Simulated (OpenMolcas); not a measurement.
# [VH11O6]3+ ([V(OH)(H2O)5]3+), step by step

Aim: a series of 9 runs (ROHF/ANO-RCC-MB, CASSCF(1,5)/ANO-RCC-VDZ, CASPT2(1,5)/ANO-RCC-VDZ, PC-NEVPT2(1,5)/ANO-RCC-VDZ, MC-PDFT[tBLYP](1,5)/ANO-RCC-VDZ, SC-NEVPT2(1,5)/ANO-RCC-VDZ) of [VH11O6]3+ ([V(OH)(H2O)5]3+). 

The calculation is run with OpenMolcas 26.06.

### Step 1. The system as given

[VH11O6]3+: 18 atoms, total charge +3, spin state doublet. SMILES: `[OH][V+3](<-[OH2])(<-[OH2])(<-[OH2])(<-[OH2])<-[OH2]`. The shape comes from GFN2-xTB, which is rough for such elements, and wasn't checked as a minimum. This is one conformer, not always the lowest.

Some bond lengths: V1–O2 1.548 Å, V1–O4 1.835 Å, V1–O7 2.032 Å, V1–O10 2.033 Å, V1–O13 1.981 Å, V1–O16 1.994 Å, O2–H3 0.975 Å, O4–H5 0.978 Å, O4–H6 0.978 Å, O7–H8 0.973 Å, O7–H9 0.973 Å, O10–H11 0.973 Å, O10–H12 0.974 Å, O13–H14 0.974 Å, O13–H15 0.974 Å, O16–H17 0.974 Å. Some angles: O2–V1–O4 179.0°, O2–V1–O7 93.5°, O2–V1–O10 93.5°, O2–V1–O13 97.0°, O2–V1–O16 96.0°, O4–V1–O7 86.4°, O4–V1–O10 86.7°, O4–V1–O13 84.0°, O4–V1–O16 83.0°, O7–V1–O10 173.1°.

### Step 2. The energy at ROHF/ANO-RCC-MB (DKH2) (run 1)

The input, step1.input:

```
&GATEWAY
  Coord
  18
  angstrom
  V        0.024670       0.011860       0.232130
  O        0.175220       0.049900       1.772720
  H        0.274390       0.064370       2.742290
  O       -0.144660      -0.064890      -1.593690
  H       -0.248160       0.685210      -2.212400
  H       -0.148350      -0.875190      -2.141330
  O        2.021850       0.205980      -0.090840
  H        2.683960       0.353430       0.606510
  H        2.492410       0.138530      -0.940350
  O       -1.998320      -0.171560       0.310970
  H       -2.521760      -0.143760       1.130320
  H       -2.614560      -0.271910      -0.436110
  O       -0.183750       1.963510      -0.039300
  H        0.552960       2.600370      -0.023320
  H       -0.999360       2.453200       0.168530
  O        0.175180      -1.968310       0.056590
  H       -0.551270      -2.570310       0.297580
  H        1.009550      -2.460420       0.159720
  Basis=ANO-RCC-MB
  Group=NoSym

&SEWARD

&SCF
  UHF
  Charge=3
  Spin=2
  PrOrbitals=1 2

&RASSCF
  FileOrb=$Project.UnaOrb
  Spin=2
  Nactel=1 0 0
  Inactive=39
  Ras2=1
  OutOrbitals=Canonical
  OrbListing=Nothing
```

Command:

```bash
$ export MOLCAS_MEM=1860
$ pymolcas step1.input > step1.log
```

Log:

```text
--- Start Module: gateway ---
[...]
--- Stop Module: gateway /rc=_RC_ALL_IS_WELL_ ---
[...]
      Basis functions           59
[...]
--- Start Module: scf ---
[...]
       Convergence after  24 Iterations
[...]
::    Total SCF energy                              -1402.5864411082
[...]
      Total spin, S                                     0.5341780881
[...]
--- Stop Module: scf /rc=_RC_ALL_IS_WELL_ ---
[...]
--- Start Module: rasscf ---
[...]
      Number of active orbitals                  1
[...]
      Spin quantum number                      0.5
[...]
      Active orbitals                            1
[...]
      Number of CSFs                             1
[...]
      Number of root(s) required                 1
[...]
      Convergence after 12 iterations
[...]
      printout of CI-coefficients larger than  0.05 for root  1
      energy=   -1402.583966
      conf/sym  1     Coeff  Weight
             1  u   1.00000 1.00000
      Natural orbitals and occupation numbers for root  1
      sym 1:   1.000000
      ************************************************************************************************************************
      *                                                    Final results                                                     *
[...]
::    RASSCF root number  1 Total energy:  -1402.58396563
[...]
      Total electronic charge=   79.000000
      Total            charge=    3.000000
[...]
      Dipole Moment (debye):
      Origin of the operator (angstrom)=    0.0121    0.0051    0.1129
                   X= -1.1094E-01               Y=  5.6552E-03               Z= -9.0391E-01           Total=  9.1071E-01
      Center of Charge (angstrom)
[...]
--- Stop Module: rasscf /rc=_RC_ALL_IS_WELL_ ---
[...]
```

Run time: 20 s. Hardware: 1 thread of Arm Neoverse V1, shared host; peak memory 0.41 GiB.

### Step 3. The excited states at CASSCF(1,5)/ANO-RCC-VDZ (DKH2, RICD fitting, 5 states averaged) (run 2)

The input, step2.input:

```
>>> EXPORT MOLCAS_PRINT=2

&GATEWAY
  Coord
  18
  angstrom
  V        0.024670       0.011860       0.232130
  O        0.175220       0.049900       1.772720
  H        0.274390       0.064370       2.742290
  O       -0.144660      -0.064890      -1.593690
  H       -0.248160       0.685210      -2.212400
  H       -0.148350      -0.875190      -2.141330
  O        2.021850       0.205980      -0.090840
  H        2.683960       0.353430       0.606510
  H        2.492410       0.138530      -0.940350
  O       -1.998320      -0.171560       0.310970
  H       -2.521760      -0.143760       1.130320
  H       -2.614560      -0.271910      -0.436110
  O       -0.183750       1.963510      -0.039300
  H        0.552960       2.600370      -0.023320
  H       -0.999360       2.453200       0.168530
  O        0.175180      -1.968310       0.056590
  H       -0.551270      -2.570310       0.297580
  H        1.009550      -2.460420       0.159720
  Basis = ANO-RCC-MB
  Group = NoSym

&SEWARD

&RASSCF
  FileOrb = $CurrDir/step1.RasOrb
  Spin = 2
  Nactel = 1 0 0
  Inactive = 39
  Ras2 = 5
  CIRoot = 5 5 1
  OrbListing = Nothing
>>> COPY $Project.RunFile RUNFIL1
>>> COPY $Project.RasOrb INPORB

&GATEWAY
  Coord
  18
  angstrom
  V        0.024670       0.011860       0.232130
  O        0.175220       0.049900       1.772720
  H        0.274390       0.064370       2.742290
  O       -0.144660      -0.064890      -1.593690
  H       -0.248160       0.685210      -2.212400
  H       -0.148350      -0.875190      -2.141330
  O        2.021850       0.205980      -0.090840
  H        2.683960       0.353430       0.606510
  H        2.492410       0.138530      -0.940350
  O       -1.998320      -0.171560       0.310970
  H       -2.521760      -0.143760       1.130320
  H       -2.614560      -0.271910      -0.436110
  O       -0.183750       1.963510      -0.039300
  H        0.552960       2.600370      -0.023320
  H       -0.999360       2.453200       0.168530
  O        0.175180      -1.968310       0.056590
  H       -0.551270      -2.570310       0.297580
  H        1.009550      -2.460420       0.159720
  Basis = ANO-RCC-VDZ
  Group = NoSym
  RICD

&SEWARD
>>> COPY $Project.RunFile RUNFIL2

&EXPBAS

&RASSCF
  FileOrb = $Project.ExpOrb
  Spin = 2
  Nactel = 1 0 0
  Inactive = 39
  Ras2 = 5
  CIRoot = 5 5 1
  OrbListing = Nothing
```

Command:

```bash
$ export MOLCAS_MEM=1860
$ pymolcas step2.input > step2.log
```

Log:

```text
--- Start Module: gateway ---
[...]
      Basis functions           59
[...]
      Number of active orbitals                  5
[...]
      Spin quantum number                      0.5
[...]
      Active orbitals                            5
[...]
      Number of CSFs                             5
[...]
      Number of root(s) required                 5
[...]
      Convergence after 10 iterations
[...]
      Natural orbitals and occupation numbers for root  1
      sym 1:   1.000000  -0.000000  -0.000000  -0.000000   0.000000
      Natural orbitals and occupation numbers for root  2
      sym 1:  -0.000000   1.000000   0.000000   0.000000  -0.000000
      Natural orbitals and occupation numbers for root  3
      sym 1:   0.000000  -0.000000   1.000000  -0.000000  -0.000000
[...]
::    RASSCF root number  1 Total energy:  -1402.58112039
::    RASSCF root number  2 Total energy:  -1402.52443326
[...]
      Basis functions          103
[...]
--- Start Module: expbas ---
[...]
      Convergence after 12 iterations
[...]
      Natural orbitals and occupation numbers for root  2
      sym 1:  -0.000000   0.000000   1.000000   0.000000   0.000000
      Natural orbitals and occupation numbers for root  3
      sym 1:   0.000000   1.000000  -0.000000   0.000000  -0.000000
      Natural orbitals and occupation numbers for root  4
      sym 1:   0.000000   0.000000   0.000000   1.000000   0.000000
      Natural orbitals and occupation numbers for root  5
      sym 1:  -0.000000  -0.000000  -0.000000  -0.000000   1.000000
[...]
::    RASSCF root number  2 Total energy:  -1402.93014941
::    RASSCF root number  3 Total energy:  -1402.92954613
::    RASSCF root number  4 Total energy:  -1402.90834904
::    RASSCF root number  5 Total energy:  -1402.82407376
[...]
      Total electronic charge=   79.000000
      Total            charge=    3.000000
[...]
```

It took 33 s on 1 thread of Arm Neoverse V1, shared host; peak memory 0.41 GiB.

The roots found:

| excited state | energy (eV) |
| --- | --- |
| 1 | 1.376 |
| 2 | 1.393 |
| 3 | 1.969 |
| 4 | 4.263 |

Runs 3 to 8 aren't shown in full; the table further down has their settings and results.

### Step 4. The excited states at CASPT2(1,5)/ANO-RCC-VDZ (DKH2, RICD fitting, casscf solver Tight, ipea shift 0.25 Eh, pt2 variant MS, real shift 0.2 Eh) (run 9)

The input, step9.input:

```
* H11O6V CASPT2

&GATEWAY
  Coord
  18
  angstrom
  V        0.024670       0.011860       0.232130
  O        0.175220       0.049900       1.772720
  H        0.274390       0.064370       2.742290
  O       -0.144660      -0.064890      -1.593690
  H       -0.248160       0.685210      -2.212400
  H       -0.148350      -0.875190      -2.141330
  O        2.021850       0.205980      -0.090840
  H        2.683960       0.353430       0.606510
  H        2.492410       0.138530      -0.940350
  O       -1.998320      -0.171560       0.310970
  H       -2.521760      -0.143760       1.130320
  H       -2.614560      -0.271910      -0.436110
  O       -0.183750       1.963510      -0.039300
  H        0.552960       2.600370      -0.023320
  H       -0.999360       2.453200       0.168530
  O        0.175180      -1.968310       0.056590
  H       -0.551270      -2.570310       0.297580
  H        1.009550      -2.460420       0.159720
  Basis=ANO-RCC-VDZ
  Group=NoSym
  RICD

&SEWARD

&RASSCF
  FileOrb=$CurrDir/step2.RasOrb
  Spin=2
  Nactel=1 0 0
  Inactive=39
  Ras2=5
  CIRoot=5 5 1
  Tight=1e-8 1e-5
  OrbListing=Nothing

&CASPT2
  Multistate=all
  Shift=0.2
```

Command:

```bash
$ export MOLCAS_MEM=1860
$ pymolcas step9.input > step9.log
```

Log:

```text
[...]
      Basis functions          103
[...]
      Number of active orbitals                  5
[...]
      Spin quantum number                      0.5
[...]
      Active orbitals                            5
[...]
      Number of CSFs                             5
[...]
      Number of root(s) required                 5
[...]
      Convergence after  4 iterations
[...]
      printout of CI-coefficients larger than  0.05 for root  1
      energy=   -1402.980723
      conf/sym  11111     Coeff  Weight
             1  u0000   0.93931 0.88231
             4  000u0   0.34154 0.11665
[...]
      Natural orbitals and occupation numbers for root  1
      sym 1:   1.000000  -0.000000   0.000000   0.000000   0.000000
      Natural orbitals and occupation numbers for root  2
      sym 1:  -0.000000   0.000000   1.000000  -0.000000   0.000000
      Natural orbitals and occupation numbers for root  3
      sym 1:   0.000000   1.000000   0.000000  -0.000000   0.000000
      Natural orbitals and occupation numbers for root  4
      sym 1:  -0.000000  -0.000000   0.000000   1.000000   0.000000
      Natural orbitals and occupation numbers for root  5
      sym 1:   0.000000   0.000000  -0.000000  -0.000000   1.000000
      ************************************************************************************************************************
      *                                                    Final results                                                     *
[...]
::    RASSCF root number  1 Total energy:  -1402.98072311
::    RASSCF root number  2 Total energy:  -1402.93014980
[...]
::    MS-CASPT2 Root  2     Total energy:  -1403.96823596
::    MS-CASPT2 Root  3     Total energy:  -1403.96711932
::    MS-CASPT2 Root  4     Total energy:  -1403.95274496
::    MS-CASPT2 Root  5     Total energy:  -1403.86703132
[...]
```

Run time: 26 s. Hardware: 1 thread of Arm Neoverse V1, shared host; peak memory 0.16 GiB.

The roots found:

| excited state | energy (eV) |
| --- | --- |
| 1 | 1.804 |
| 2 | 1.834 |
| 3 | 2.225 |
| 4 | 4.558 |

### Step 5. All runs side by side

| run | level | integral approximation | task | energy (Eh) | wall time |
| --- | --- | --- | --- | --- | --- |
| 1 | ROHF/ANO-RCC-MB (DKH2) | none | energy | -1402.583966 | 20 s |
| 2 | CASSCF(1,5)/ANO-RCC-VDZ (DKH2, RICD fitting, 5 states averaged) | RICD | excited | -1402.980723 | 33 s |
| 3 | CASSCF(1,5)/ANO-RCC-VDZ (DKH2, RICD fitting, multiplet size 2, 5 states averaged) | RICD | magnetism | -1402.980723 | 12 s |
| 4 | CASPT2(1,5)/ANO-RCC-VDZ (DKH2, RICD fitting, ipea shift 0.25 Eh, multiplet size 2, pt2 variant XMS, 5 states averaged) | RICD | magnetism | -1404.053715 | 25 s |
| 5 | PC-NEVPT2(1,5)/ANO-RCC-VDZ (DKH2, RICD fitting, pt2 variant QD-PC-NEVPT2, 5 states averaged) | RICD | excited | -1404.007628 | 18 s |
| 6 | MC-PDFT[tBLYP](1,5)/ANO-RCC-VDZ (DKH2, RICD fitting, 5 states averaged) | RICD | excited | -1406.440709 | 29 s |
| 7 | CASPT2(1,5)/ANO-RCC-VDZ (DKH2, RICD fitting, ipea shift 0.25 Eh, pt2 variant SS) | RICD | energy | -1404.032626 | 15 s |
| 8 | SC-NEVPT2(1,5)/ANO-RCC-VDZ (DKH2, RICD fitting, pt2 variant SC-NEVPT2) | RICD | energy | -1403.999211 | 13 s |
| 9 | CASPT2(1,5)/ANO-RCC-VDZ (DKH2, RICD fitting, casscf solver Tight, ipea shift 0.25 Eh, pt2 variant MS, real shift 0.2 Eh) | RICD | excited | -1404.034529 | 26 s |

### Step 6. Results

| quantity | value |
| --- | --- |
| run 9, CASPT2(1,5)/ANO-RCC-VDZ: energy of the lowest of 5 roots | -1404.03453 Eh |
| run 9, CASPT2(1,5)/ANO-RCC-VDZ: lowest excitation energy within this active space | 1.80 eV |

In words: In run 1 the basis is minimal, so the values are rough. All runs together took 3.2 min, the longest 33 s.
